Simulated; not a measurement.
# TaO2: magnetic order and moments

Aim, for TaO2: relax the cell, then find which magnetic order is lowest.

Method: DFT PBEsol, scalar-relativistic, plane waves, PAW.

## (1) Starting point

Symmetry: P-3m1, No. 164, trigonal system. Conventional cell: a = 2.889 Å, b = 2.889 Å, c = 4.590 Å, α = 90.00°, β = 90.00°, γ = 120.00°. Around Ta (site symmetry -3m) lie 6 O at 2.02 Å. Around O (site symmetry 3m) lie 3 Ta at 2.02 Å.

Coordinates:

```
CELL_PARAMETERS angstrom
2.88860 0.00000 0.00000
-1.44430 2.50160 0.00000
0.00000 0.00000 4.58953
ATOMIC_POSITIONS crystal
Ta 0.00000 0.00000 0.00000
O 0.33333 0.66667 0.24834
O 0.66667 0.33333 0.75166
```

The structure is invented: a known structure type filled with these elements, not a reported compound.

## (2) A first look at the start

Contents of input.yaml:

```yaml
crystal:
  lattice:
    - [2.8886, 0.0, 0.0]
    - [-1.4443, 2.5016009814, 0.0]
    - [0.0, 0.0, 4.5895292029]
  atoms:
    - { symbol: Ta, position: [0.0, 0.0, 0.0], spin: 1.0 }
    - { symbol: O, position: [0.3333333333, 0.6666666667, 0.2483402003] }
    - { symbol: O, position: [0.6666666667, 0.3333333333, 0.7516597997] }
basis:
  ecutwfc: 420
kpoints:
  mp_grid: { grid: [6, 6, 4] }
hamiltonian:
  xc: pbesol
scf:
  occupations: { method: gaussian, width: 0.1 }
  lower_state_search: "off"
output:
  forces: true
  stress: true
  eigenvalues: true
  populations: true
magnetization:
  spin_polarized: true
```

On the command line:

```
dft run input.yaml --threads 1 --pin off --max-ram 2560MiB --backend cpu --events-out ev --progress --plain --runs-dir out
```

Output, cut to the lines that bear on the results:

```text
Warning: RAYON_NUM_THREADS=1 ignored (pool sized by the plan → 1); use --threads N
[...]
Pseudopotentials: kind: paw
Pseudopotential: Ta, paw, valence charge 13, recommended cutoff 420 eV (normal), Ta.paw
Pseudopotential: O, paw, valence charge 6, recommended cutoff 420 eV (normal), O.paw
Functional definition: PBEsol
[...]
Crystal: 3 atoms, lattice volume = 33.165 Å³
Basis set: ecut = 420 eV, 627 PW (Γ), exchange–correlation on 40×40×64 points (8 copies of the dense FFT grid, shifted against one another)
Bands: 17, of which v1, the nominal top of the filled ones, is band 13 counted from 1 (12 counted from 0)
Symmetry: 12 space group operations
Space group: P-3m1 (ITA 164), of the structure as read, at distance tolerance 3.2e-5 Å
[...]
  atom   2  O      0.00000000    -0.00000000     0.74812511
  atom   3  O     -0.00000000     0.00000000    -0.74812511
[...]
--- Stress (GPa, compression-positive) ---
       29.663038       0.000000      -0.000000
        0.000000      29.663038       0.000000
       -0.000000      -0.000000      13.617070
  P = ⅓ Tr σ = 24.3144 GPa (243.144 kbar)
--- Band table (eV; the first three rows and the last of 48) ---
  k-point 0 ↑: bands = ["-55.2100", "-22.0044", "-21.4072", "-21.4072", "-7.4479", "-4.9507", "5.0706", "6.7945", "6.7945", "10.3169", "10.3169", "10.4743", "14.6098", "14.6098", "15.6970", "17.5668", "19.9249"]
[...]
--- Löwdin populations: 3 sites ---
  site symbol       q [e]    m [muB]
     0     Ta     11.7309     0.2369
     1      O      6.5663     0.0407
     2      O      6.5663     0.0407
  spilling = 0.005463 (of n_electrons = 25.000000)
```

Wall time 7.1 s (1 thread of Intel Xeon at 2.50GHz (Skylake/Cascade Lake), shared host); peak memory 0.32 GiB.

By site:

```tsv
atom	moment in the atom's sphere (μB)	Löwdin electrons
Ta1	0.10	11.73
O2	0.04	6.57
O3	0.04	6.57
```

Read-out: pressure 24.3 GPa, largest force 0.75 eV/Å, gap on this mesh none (metal). With stress or forces this large, a rough relaxation on a coarse mesh goes ahead of the careful one.

## (3) Rough relaxation on the coarse mesh

input.yaml: that of step 2 with these lines changed.

```diff
@@ -6,3 +6,3 @@
   atoms:
-    - { symbol: Ta, position: [0.0, 0.0, 0.0], spin: 1.0 }
+    - { symbol: Ta, position: [0.0, 0.0, 0.0], spin: 0.11 }
     - { symbol: O, position: [0.3333333333, 0.6666666667, 0.2483402003] }
@@ -17,3 +17,2 @@
   occupations: { method: gaussian, width: 0.1 }
-  lower_state_search: "off"
 output:
@@ -25 +24,6 @@
   spin_polarized: true
+relax:
+  adjacent_minimum: "off"
+  f_tol: 0.05
+  max_steps: 80
+  cell: { stress_tol: 0.5 }
```

On the command line:

```
dft run input.yaml --threads 1 --pin off --max-ram 2560MiB --backend cpu --events-out ev --progress --plain --runs-dir out
```

Output:

```text
Warning: RAYON_NUM_THREADS=1 ignored (pool sized by the plan → 1); use --threads N
Engine: dft, x86_64-unknown-linux-gnu
Pseudopotentials: kind: paw
Pseudopotential: Ta, paw, valence charge 13, recommended cutoff 420 eV (normal), Ta.paw
Pseudopotential: O, paw, valence charge 6, recommended cutoff 420 eV (normal), O.paw
Functional definition: PBEsol
  exchange = pbesol_x
  correlation = pbesol_c
Crystal: 3 atoms, lattice volume = 33.165 Å³
Basis set: ecut = 420 eV, 627 PW (Γ), exchange–correlation on 40×40×64 points (8 copies of the dense FFT grid, shifted against one another)
Bands: 17, of which v1, the nominal top of the filled ones, is band 13 counted from 1 (12 counted from 0)
Symmetry: 12 space group operations
Space group: P-3m1 (ITA 164), of the structure as read, at distance tolerance 3.2e-5 Å
Magnetic group: BNS 164.85 (UNI 1315), of the structure as read, at distance tolerance 3.2e-5 Å
k-points: 24 of 144
Non-local potential: Ta, projectors of the file, l = 0: 3, l = 1: 2, l = 2: 2, l = 3: 1
Non-local potential: O, projectors of the file, l = 0: 2, l = 1: 2, l = 2: 1
PAW form: soft (Blöchl's): semilocal exchange-correlation on the pseudo side does not see the compensation charge
PAW frozen core: Ta, regenerated for the run's functional, and the local potential with it (the file was generated under x = pbe(κ = 0.804, μ = 0.2195149727645171), c = pbe(β = 0.06672455060314922))
PAW frozen core: O, regenerated for the run's functional, and the local potential with it (the file was generated under x = pbe(κ = 0.804, μ = 0.2195149727645171), c = pbe(β = 0.06672455060314922))
PAW one-centre angular grid: Ta, 590 points (default); XC on 64 Gauss nodes
PAW one-centre angular grid: O, 110 points (default); XC on 64 Gauss nodes
Initial density: superposition of atomic densities (chi_scale 0.1, normalization cell, long waves kept (reshape's long-wave potential 0.05 eV rms))
Starting moments: Σ|m| = 0.11 μB on 1 of 3 sites
Initial wavefunctions: pseudopotential atomic-orbital guess
Functional: x = pbesol(κ = 0.804, μ = 0.12345679012345678), c = pbesol(β = 0.046)
SCF iter   1: F=—  HF=-10930.423244 eV  |F-HF|=—  |Δ(HF+E_count)|=         —  Δρ=3.32e-2 (↑3.22e-2 ↓3.32e-2)  dr2=2.33e0  dr2_m=3.87e-4  M=0.097 μB ∫|m|=0.097 μB  β_m=0.30  ethr=3.10e-3  ⟨swp⟩=5.9  Hψ=4524  notcnv=0
Mixer restart at iter 1: flushing history
preconditioner: auto → none  [metal: Δε(μ)=0.023 eV  Ē_g=12.911 eV  σ=0.100 eV  W_gap=0.13  n_scr=8 (ndim 8)  ℏωp=26.6 eV  f_vac=0.000  D(μ)=3.17/eV (n_scr^D=36)  sad-step TF]
SCF iter   2: F=—  HF=-10930.323056 eV  |F-HF|=—  |Δ(HF+E_count)|=   1.00e-1  Δρ=2.48e-2 (↑2.40e-2 ↓2.48e-2)  dr2=1.58e0  dr2_m=2.36e-4  M=0.099 μB ∫|m|=0.099 μB  β_m=0.53  ethr=3.10e-3  ⟨swp⟩=2.0  Hψ=1289  notcnv=0  defer=7
SCF iter   3: F=—  HF=-10929.872403 eV  |F-HF|=—  |Δ(HF+E_count)|=   4.51e-1  Δρ=6.95e-3 (↑6.72e-3 ↓6.95e-3)  dr2=5.04e-2  dr2_m=1.92e-5  M=0.110 μB ∫|m|=0.110 μB  β_m=0.60  ethr=3.10e-3  ⟨swp⟩=2.6  Hψ=1616  notcnv=0  defer=7
SCF iter   4: F=—  HF=-10929.865256 eV  |F-HF|=—  |Δ(HF+E_count)|=         —  Δρ=4.15e-3 (↑4.15e-3 ↓3.92e-3)  dr2=2.29e-2  dr2_m=7.94e-5  M=0.130 μB ∫|m|=0.130 μB  β_m=0.60  ethr=2.01e-4  ⟨swp⟩=2.6  Hψ=1767  notcnv=0  defer=8
Mixer restart at iter 4: flushing history
SCF iter   5: F=—  HF=-10929.880711 eV  |F-HF|=—  |Δ(HF+E_count)|=   1.55e-2  Δρ=4.17e-3 (↑4.04e-3 ↓4.17e-3)  dr2=2.19e-2  dr2_m=9.18e-5  M=0.144 μB ∫|m|=0.144 μB  β_m=0.46  ethr=9.14e-5  ⟨swp⟩=2.4  Hψ=1642  notcnv=0  defer=7
SCF iter   6: F=—  HF=-10929.874286 eV  |F-HF|=—  |Δ(HF+E_count)|=   6.43e-3  Δρ=9.28e-4 (↑9.28e-4 ↓8.85e-4)  dr2=5.44e-4  dr2_m=9.10e-5  M=0.148 μB ∫|m|=0.148 μB  β_m=0.65  ethr=8.75e-5  ⟨swp⟩=2.1  Hψ=1334  notcnv=0  defer=8
SCF iter   7: F=—  HF=-10929.876246 eV  |F-HF|=—  |Δ(HF+E_count)|=   1.96e-3  Δρ=6.52e-4 (↑6.28e-4 ↓6.52e-4)  dr2=5.39e-6  dr2_m=1.23e-4  M=0.178 μB ∫|m|=0.178 μB  β_m=0.82  ethr=2.18e-6  ⟨swp⟩=2.2  Hψ=1370  notcnv=0  defer=8
SCF iter   8: F=—  HF=-10929.876366 eV  |F-HF|=—  |Δ(HF+E_count)|=   1.20e-4  Δρ=6.45e-4 (↑6.45e-4 ↓6.36e-4)  dr2=3.66e-7  dr2_m=1.25e-4  M=0.202 μB ∫|m|=0.202 μB  β_m=0.18  ethr=2.16e-8  ⟨swp⟩=2.8  Hψ=1579  notcnv=0  defer=8
SCF iter   9: F=—  HF=-10929.876454 eV  |F-HF|=—  |Δ(HF+E_count)|=   8.73e-5  Δρ=6.42e-4 (↑6.06e-4 ↓6.42e-4)  dr2=1.83e-6  dr2_m=1.17e-4  M=0.224 μB ∫|m|=0.224 μB  β_m=0.07  ethr=1.46e-9  ⟨swp⟩=3.1  Hψ=1994  notcnv=0  defer=8
SCF iter  10: F=—  HF=-10929.876669 eV  |F-HF|=—  |Δ(HF+E_count)|=   2.15e-4  Δρ=3.46e-4 (↑3.20e-4 ↓3.46e-4)  dr2=1.11e-5  dr2_m=2.93e-5  M=0.290 μB ∫|m|=0.290 μB  β_m=0.29  ethr=1.46e-9  ⟨swp⟩=4.2  Hψ=2341  notcnv=0  defer=8
SCF iter  11: F=—  HF=-10929.876557 eV  |F-HF|=—  |Δ(HF+E_count)|=   1.12e-4  Δρ=1.24e-3 (↑1.23e-3 ↓1.24e-3)  dr2=3.41e-6  dr2_m=4.61e-4  M=0.384 μB ∫|m|=0.385 μB  β_m=0.56  ethr=1.46e-9  ⟨swp⟩=5.1  Hψ=2813  notcnv=0  defer=8
SCF iter  12: F=—  HF=-10929.876709 eV  |F-HF|=—  |Δ(HF+E_count)|=   1.51e-4  Δρ=3.23e-4 (↑3.23e-4 ↓3.22e-4)  dr2=3.35e-7  dr2_m=3.16e-5  M=0.292 μB ∫|m|=0.292 μB  β_m=0.62  ethr=1.46e-9  ⟨swp⟩=5.1  Hψ=2767  notcnv=0  defer=8
SCF iter  13: F=—  HF=-10929.876745 eV  |F-HF|=—  |Δ(HF+E_count)|=   3.67e-5  Δρ=1.53e-4 (↑1.49e-4 ↓1.53e-4)  dr2=2.12e-7  dr2_m=6.91e-6  M=0.335 μB ∫|m|=0.335 μB  β_m=0.74  ethr=1.34e-9  ⟨swp⟩=4.1  Hψ=2328  notcnv=0  defer=8
SCF iter  14: F=—  HF=-10929.876750 eV  |F-HF|=—  |Δ(HF+E_count)|=   4.16e-6  Δρ=4.70e-5 (↑4.60e-5 ↓4.70e-5)  dr2=3.40e-8  dr2_m=6.47e-7  M=0.328 μB ∫|m|=0.328 μB  β_m=0.71  ethr=8.48e-10  ⟨swp⟩=3.6  Hψ=1954  notcnv=0  defer=8
SCF iter  15: F=—  HF=-10929.876750 eV  |F-HF|=—  |Δ(HF+E_count)|=   3.06e-7  Δρ=2.44e-5 (↑2.44e-5 ↓2.43e-5)  dr2=8.31e-10  dr2_m=1.80e-7  M=0.326 μB ∫|m|=0.327 μB  β_m=0.81  ethr=1.36e-10  ⟨swp⟩=2.9  Hψ=1635  notcnv=0  defer=8
SCF iter  16: F=—  HF=-10929.876750 eV  |F-HF|=—  |Δ(HF+E_count)|=   1.28e-7  Δρ=5.61e-6 (↑5.50e-6 ↓5.61e-6)  dr2=1.55e-10  dr2_m=9.36e-9  M=0.325 μB ∫|m|=0.325 μB  β_m=0.76  ethr=3.32e-12  ⟨swp⟩=4.1  Hψ=2330  notcnv=0  defer=8
SCF iter  17: F=—  HF=-10929.876750 eV  |F-HF|=—  |Δ(HF+E_count)|=   7.32e-9  Δρ=4.50e-7 (↑4.50e-7 ↓4.47e-7)  dr2=1.77e-12  dr2_m=6.06e-11  M=0.325 μB ∫|m|=0.325 μB  β_m=0.80  ethr=1.00e-12  ⟨swp⟩=3.2  Hψ=1989  notcnv=0  defer=8
SCF iter  18: F=-10929.876750 eV  HF=-10929.876750 eV  |F-HF|=1.82e-12  |Δ(HF+E_count)|=  4.73e-11  Δρ=5.64e-8 (↑5.64e-8 ↓1.99e-8)  dr2=1.03e-12  dr2_m=3.26e-13  M=0.325 μB ∫|m|=0.325 μB  ethr=1.00e-12  ⟨swp⟩=2.1  Hψ=2509  notcnv=0
SCF 1 converged in 18 iterations: F = -10929.876750 eV  dr2 = 1.03e-12
relax step   1: F+E_penalty+E_count = -10929.87674996 eV  Δ(F+E_penalty+E_count) = +0.000e0 eV  max|allowed force component| = 7.481e-1 eV/Å  Δτ_max = 0.0000 Å  P = +24.314 GPa  Ω = 33.165 Å³  (18 SCF iters, dr2 threshold 1.00e-7 eV, accepted)
[... from here on, the SCF cycles and remarks between the steps are left out ...]
relax step   2: F+E_penalty+E_count = -10930.11401864 eV  Δ(F+E_penalty+E_count) = -2.373e-1 eV  max|allowed force component| = 4.409e-2 eV/Å  Δτ_max = 0.0607 Å  P = -0.717 GPa  Ω = 37.087 Å³  energy of the carried Pulay correction = -1.775e-2 eV  (9 SCF iters, dr2 threshold 3.00e-7 eV, accepted)
relax step   3: F+E_penalty+E_count = -10930.11616719 eV  Δ(F+E_penalty+E_count) = -2.149e-3 eV  max|allowed force component| = 3.819e-2 eV/Å  Δτ_max = 0.0161 Å  P = +0.262 GPa  Ω = 37.510 Å³  energy of the carried Pulay correction = -1.954e-2 eV  (7 SCF iters, dr2 threshold 3.00e-7 eV, accepted)
relax step   4: F+E_penalty+E_count = -10930.11601761 eV  Δ(F+E_penalty+E_count) = +1.496e-4 eV  max|allowed force component| = 1.972e-2 eV/Å  Δτ_max = 0.0010 Å  P = +0.145 GPa  Ω = 37.577 Å³  energy of the carried Pulay correction = -1.983e-2 eV  (7 SCF iters, dr2 threshold 3.00e-7 eV, accepted)
relax step   5: F+E_penalty+E_count = -10930.15564834 eV  Δ(F+E_penalty+E_count) = -3.963e-2 eV  max|allowed force component| = 2.016e-2 eV/Å  Δτ_max = 0.0000 Å  P = +1.718 GPa  Ω = 37.577 Å³  stress off target by 1.73e0 GPa  SCF on the basis re-selected at this cell (its energy is not comparable with the rows above)  (6 SCF iters)
relax step   6: F+E_penalty+E_count = -10930.15754931 eV  Δ(F+E_penalty+E_count) = -1.901e-3 eV  max|allowed force component| = 6.698e-3 eV/Å  Δτ_max = 0.0215 Å  P = +0.611 GPa  Ω = 38.469 Å³  energy of the carried Pulay correction = -4.238e-3 eV  (8 SCF iters, dr2 threshold 3.00e-7 eV, accepted)
relax step   7: F+E_penalty+E_count = -10930.15514356 eV  Δ(F+E_penalty+E_count) = +2.406e-3 eV  max|allowed force component| = 4.149e-3 eV/Å  Δτ_max = 0.0199 Å  P = +0.087 GPa  Ω = 39.245 Å³  energy of the carried Pulay correction = -8.533e-3 eV  (8 SCF iters, dr2 threshold 3.00e-7 eV, accepted)
relax step   8: F+E_penalty+E_count = -10930.16523395 eV  Δ(F+E_penalty+E_count) = -1.009e-2 eV  max|allowed force component| = 3.800e-3 eV/Å  Δτ_max = 0.0000 Å  P = +0.229 GPa  Ω = 39.245 Å³  stress off target by 5.81e-1 GPa  SCF on the basis re-selected at this cell (its energy is not comparable with the rows above)  (6 SCF iters)
relax step   9: F+E_penalty+E_count = -10930.16394329 eV  Δ(F+E_penalty+E_count) = +1.291e-3 eV  max|allowed force component| = 7.640e-3 eV/Å  Δτ_max = 0.0153 Å  P = +0.119 GPa  Ω = 39.849 Å³  energy of the carried Pulay correction = -2.699e-3 eV  (7 SCF iters, dr2 threshold 3.00e-7 eV, accepted)
relax step  10: F+E_penalty+E_count = -10930.16720869 eV  Δ(F+E_penalty+E_count) = -3.265e-3 eV  max|allowed force component| = 7.510e-3 eV/Å  Δτ_max = 0.0000 Å  P = +0.156 GPa  Ω = 39.849 Å³  stress off target by 4.07e-1 GPa  SCF on the basis re-selected at this cell (its energy is not comparable with the rows above)  (5 SCF iters)
basis re-selected at this cell: Δ(F+E_penalty+E_count) = -3.265e-3 eV, ΔP = +0.036 GPa vs the last step (what re-selecting the basis moved, of the pressure what is left beyond the Pulay correction that the steps carried, after the strain that the cell walked since its last selection, with what the two solves' SCF thresholds leave and, on support functions, any second-order correction that the steps lacked; it is no measure of the basis error at this ecutwfc). This SCF's stress stands 4.07e-1 GPa from its target on what of the cell is left free (relax.cell.stress_tol is 5.00e-1 GPa) and its largest allowed force component is 7.51e-3 eV/Å (relax.f_tol is 5.00e-2 eV/Å): within both
SCF converged after 5 iterations
Magnetization: 0.4765 μB (12.7383 up, 12.2617 down)
Absolute magnetization: 0.4773 μB (∫|ρ↑−ρ↓|, with the PAW one-centre terms)
Spin contamination: 0.0005 ħ² per cell (⟨S²⟩ above its minimum at these occupations)
Per-site moments (μB) at R_I (Å): [(0.1759670548175615, 0.851796256126279), (0.03635925922908106, 0.851796256126279), (0.03635925922908111, 0.851796256126279)]
Free energy (F): -10930.167209 eV
Harris-Foulkes:  -10930.167208 eV  (|F-HF|=1.89e-7)
Internal energy: -10930.158623 eV  (E = F + TS)
E sigma→0 (E₀):  -10930.162916 eV
Entropy (-TS):   -0.008586 eV (-2.862 meV/atom)
Fermi energy:    11.404517 eV
--- Per-component energies (eV) ---
  E_band       = -228.271949
  E_kinetic    = 715.379260
  E_local      = -1937.383078  (includes V_loc(G=0)·N_el)
  E_nonlocal   = 113.432683
  E_hartree    = 728.344020
  E_xc         = -362.151072
  E_vxc        = -390.005077  (∫ρ·V_xc dr)
  E_paw        = -8577.124349  (= ΣΔE_a)
  E_vpaw       = -186.388300  (= ΣTr[D̂ρ^β])
  E_aug_tail   = 0.005042  (compensation charges beyond the density's cutoff)
  E_ewald      = -1610.945351
  E_core_change = 0.284222  (= ΣΔE_core)
  E_smearing   = -0.008586  (= −TS)
  E_closure    = 0.000000  (closes the sum)
  Σ components = -10930.167209   (vs F -10930.167209, Δ=0.00e0)
--- Forces (eV/Å), atoms counted from 1 ---
  atom   1  Ta     0.00000000     0.00000000     0.00000000
  atom   2  O      0.00000000    -0.00000000     0.00751015
  atom   3  O      0.00000000     0.00000000    -0.00751015
  max |Σ_I F_I| component: 1.73e-18 eV/Å
--- Stress (GPa, compression-positive) ---
        0.029767       0.000000       0.000000
        0.000000       0.029767      -0.000000
        0.000000      -0.000000       0.407070
  P = ⅓ Tr σ = 0.1555 GPa (1.555 kbar)
--- Band table (eV; the first three rows and the last of 48) ---
  k-point 0 ↑: bands = ["-58.4895", "-25.1355", "-24.7879", "-24.7879", "-9.9905", "-7.9809", "2.9478", "3.8074", "3.8074", "7.1868", "7.2088", "7.2088", "11.3685", "11.3685", "12.9641", "13.7288", "16.6984"]
  k-point 1 ↑: bands = ["-58.4895", "-25.1361", "-24.7879", "-24.7879", "-9.9485", "-8.0417", "3.2121", "3.8147", "3.8147", "6.6844", "7.1891", "7.1891", "11.3576", "11.3576", "12.9662", "14.3958", "16.7448"]
  k-point 2 ↑: bands = ["-58.4895", "-25.1369", "-24.7879", "-24.7879", "-9.9039", "-8.1049", "3.5483", "3.8221", "3.8221", "6.1404", "7.1703", "7.1703", "11.3467", "11.3467", "12.9649", "15.3185", "16.7915"]
  k-point 23 ↓: bands = ["-58.2758", "-25.2361", "-25.2361", "-24.6610", "-8.4909", "-8.4909", "4.1078", "4.1078", "4.5421", "5.9590", "5.9590", "6.4213", "12.5397", "13.0407", "13.0407", "17.5202", "17.5202"]
--- Relaxed structure (7 steps of the walk, 7 accepted, 3 SCFs on fresh bases) ---
  F+E_penalty+E_count = -10930.16720869 eV   max|allowed force component| = 7.510e-3 eV/Å   (the final SCF, on the basis selected at the relaxed cell)
  cell:  # Å, volume = 39.8492 Å³
    - [3.026738801473206, 8.542346013753177e-33, 5.266189384968472e-17]
    - [-1.513369400736603, 2.621232692695861, -2.633094692484236e-17]
    - [8.367143242462862e-17, -2.9345813452079154e-33, 5.02272440754494]
  atoms:
    - { symbol: Ta, position: [-3.222877938373641e-34, -2.1918493889932776e-34, -3.779741666924534e-19] }
    - { symbol: O, position: [0.33333333333333337, 0.6666666666666667, 0.21903599979013363] }
    - { symbol: O, position: [0.6666666666666667, 0.33333333333333337, 0.7809640002098663] }
--- Löwdin populations: 3 sites ---
  site symbol       q [e]    m [muB]
     0     Ta     11.6463     0.3889
     1      O      6.6069     0.0390
     2      O      6.6069     0.0390
  spilling = 0.005593 (of n_electrons = 25.000000)
```

Wall time 50 s (1 thread of Intel Xeon at 2.50GHz (Skylake/Cascade Lake), shared host); peak memory 0.36 GiB.

The steps of the relaxation:

| step | energy from step 1 (eV/cell) | largest force component (eV/Å) | pressure (GPa) | volume (Å³) |
| --- | --- | --- | --- | --- |
| 1 | 0.0000 | 0.7481 | 24.31 | 33.16 |
| 2 | -0.2373 | 0.0441 | -0.72 | 37.09 |
| 3 | -0.2394 | 0.0382 | 0.26 | 37.51 |
| 4 | -0.2393 | 0.0197 | 0.14 | 37.58 |
| 5 | -0.2789 | 0.0202 | 1.72 | 37.58 |
| 6 | -0.2808 | 0.0067 | 0.61 | 38.47 |
| 7 | -0.2784 | 0.0041 | 0.09 | 39.24 |
| 8 | -0.2885 | 0.0038 | 0.23 | 39.24 |
| 9 | -0.2872 | 0.0076 | 0.12 | 39.85 |
| 10 | -0.2905 | 0.0075 | 0.16 | 39.85 |

Step 1 is the start. Steps 5, 8, 10 each repeat the geometry before them on a plane-wave basis chosen anew, so the energy can jump there without any move. The walk judges its steps with a correction for the finite basis (Pulay term) that this column leaves out, so accepted steps can climb here and lower ones be refused.

|  | before | after | change |
| --- | --- | --- | --- |
| a (Å) | 2.889 | 3.027 | +4.8 % |
| b (Å) | 2.889 | 3.027 | +4.8 % |
| c (Å) | 4.590 | 5.023 | +9.4 % |
| volume (Å³/atom) | 11.05 | 13.28 | +20.2 % |
| shortest distance (Å) | 2.020 | 2.065 | +2.2 % |
| space group (0.01 Å) | P-3m1 | P-3m1 | same |

The run keeps the 12 symmetry operations of the start, so it could not have lowered the symmetry.

Per atom:

```tsv
atom	moment in the atom's sphere (μB)	Löwdin electrons
Ta1	0.18	11.65
O2	0.04	6.61
O3	0.04	6.61
```

(Continued in part 2 of 3.)
